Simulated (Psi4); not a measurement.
# H2Te (hydrogen telluride): LCCD/def2-TZVPPD (fitted SCF, core potential)

What is the energy change on altering one bond length of H2Te (hydrogen telluride) at LCCD/def2-TZVPPD (fitted SCF, core potential)? 

Program for the calculation: Psi4 1.11.

## (1) The molecule

H2Te: 3 atoms, total charge 0, spin state singlet. As SMILES, `[TeH2]`. Geometry: relaxed at PBE0-D4/def2-TZVP.

Bond lengths: Te1–H2 1.656 Å, Te1–H3 1.656 Å. Angles: H2–Te1–H3 90.4°.

## (2) A single-point energy at LCCD/def2-TZVPPD (fitted SCF, core potential)

job.in

```
memory 1.6 GB

molecule geom {
  0 1
  Te
  H 1 r2
  H 1 r3 2 a3

  r2 = 1.655885
  r3 = 1.655738
  a3 = 90.44571
}

set {
  basis def2-TZVPPD
  reference rhf
  scf_type df
  num_frozen_docc 4
  cc_type conv
}

energy_value, wavefunction = energy("lccd", return_wfn=True)
```

Run with:

```
$ psi4 -n 1 job.in job.out
```

job.out (excerpt; [...] marks lines left out):

```text
[...]
    !!!  WARNING: ECP capability is in beta. Please check occupations closely.  !!!
[...]
  Running in cs symmetry.
[...]
  Nuclear repulsion =   15.565324914926983
[...]
  Multiplicity = 1
[...]
  Nalpha       = 13
  Nbeta        = 13
[...]
    Number of basis functions: 93
[...]
   @DF-RHF iter   1:  -267.92213642790853   -2.12233e+00   9.77195e-03 ADIIS/DIIS
[...]
   @DF-RHF iter  11:  -268.15376092469137   -1.01750e-11   5.48843e-09 DIIS
[...]
      * SCS-MP2 total energy:                 -268.587129426349
[...]
      * MP2 total energy:                     -268.633167811848
[...]
```

Wall time 6.6 s (1 thread of Intel Xeon 6975P-C (Granite Rapids), shared host); peak memory 0.41 GiB.

## (3) The distorted shape at the same level

input.inp

```
memory 1.6 GB

molecule {
  0 1
  Te
  H 1 1.4903
  H 1 1.655738 2 90.44571
  units angstrom
}

set {
  basis           def2-TZVPPD
  reference       rhf
  scf_type        df
  num_frozen_docc 4
  cc_type         conv
}

energy_value, wavefunction = energy('lccd', return_wfn=True)
print_variables()
```

Run with:

```
$ psi4 -i input.inp -o input.out -n 1
```

input.out (excerpt; [...] marks lines left out):

```text
[...]
    !!!  WARNING: ECP capability is in beta. Please check occupations closely.  !!!
[...]
  Running in cs symmetry.
[...]
  Nuclear repulsion =   16.429027507496578
[...]
  Multiplicity = 1
[...]
  Nalpha       = 13
  Nbeta        = 13
[...]
    Number of basis functions: 93
[...]
   @DF-RHF iter   1:  -267.93063776569232   -2.03333e+00   9.55942e-03 DIIS/ADIIS
[...]
   @DF-RHF iter  10:  -268.14356857714461   -2.54374e-10   3.37369e-08 DIIS
[...]
```

Wall time 6.3 s (1 thread of Intel Xeon 6975P-C (Granite Rapids), shared host); peak memory 0.4 GiB.

## (4) What came out

At LCCD/def2-TZVPPD (fitted SCF, core potential), 4 core orbitals frozen:

| quantity | value |
| --- | --- |
| first shape: total energy | -268.62811 Eh |
| first shape: HOMO energy (Hartree–Fock orbitals) | -8.88 eV |
| first shape: LUMO energy (Hartree–Fock orbitals) | 1.27 eV |
| first shape: HOMO–LUMO gap (Hartree–Fock orbitals) | 10.15 eV |
| first shape: correlation energy (4 core orbitals frozen) | -474.4 mEh |
| distorted shape: total energy | -268.61807 Eh |
| distorted shape: HOMO energy (Hartree–Fock orbitals) | -8.87 eV |
| distorted shape: LUMO energy (Hartree–Fock orbitals) | 1.25 eV |
| distorted shape: HOMO–LUMO gap (Hartree–Fock orbitals) | 10.12 eV |
| distorted shape: correlation energy (4 core orbitals frozen) | -474.5 mEh |
| energy change with the Te1–H2 bond shortened from 1.656 to 1.490 Å | 0.273 eV |

What this shows: With the Te1–H2 bond shortened from 1.656 to 1.490 Å the energy rises by 0.27 eV (6.3 kcal/mol). The first shape isn't relaxed at this level, so the change isn't measured from a minimum.
